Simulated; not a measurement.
Run this with the program's Python interface and show what comes out.

`field_hsr.py`
```python
"""Response of HSr(+) to a pair of distant point charges."""

import dft as az
import numpy as np


def main() -> None:
    mol = (
        az.Crystal.molecule()
        .atom("Sr", [0.0, 0.0, 0.0])
        .atom("H", [0.0, 0.0, 2.13])
    )

    setup = mol.calculation().basis(gaussian="def2-SVP").correlation("mp2").charge(1).forces()
    # charges +q and -q at -R and +R make a nearly even field 2 k q / R^2 at the centre
    centre = np.mean([site.position_ang for site in mol.cartesian_sites], axis=0)
    field = 2 * 14.399645 * 2.0 / 40.0 ** 2


    def dipole(axis, sign):
        arm = 40.0 * np.eye(3)[axis]
        pair = [{"charge": sign * 2.0, "position_ang": (centre - arm).tolist()}, {"charge": -sign * 2.0, "position_ang": (centre + arm).tolist()}]
        deck = setup.input().set(az.key.basis.gaussian.point_charges, pair)
        return np.array(az.Session.from_dict(deck).plan().execute().report["charge_distribution"]["dipole_moment_e_ang"])


    print(f"field {field:.4f} V/A")
    alpha = np.array([(dipole(axis, 1) - dipole(axis, -1)) / (2 * field) * 14.399645 for axis in range(3)])
    print("polarisability tensor (A^3)")
    print(np.array2string(alpha, precision=3, suppress_small=True))
    print(f"mean {np.trace(alpha) / 3:.3f} A^3 = {np.trace(alpha) / 3 / 0.14818471:.2f} bohr^3")


if __name__ == "__main__":
    main()
```

`python field_hsr.py` gives:
```text
field 0.0360 V/A
polarisability tensor (A^3)
[[ 3.321 -0.    -0.   ]
 [-0.     3.321  0.   ]
 [-0.    -0.     7.863]]
mean 4.835 A^3 = 32.63 bohr^3
```

What to keep in mind:
- The geometry is a force-field or estimated start, not a minimum of this method, and the basis set is short of its limit. The field of two point charges is only nearly even.
- def2 sets replace the cores of elements past krypton by effective core potentials.
- Without diffuse functions polarisabilities are unreliable, as a rule too low, and they change with the bond lengths of this unrelaxed start.
- It ran for 1.1 s on 1 thread of Arm Neoverse V2 (shared host), peak memory 0.15 GiB.
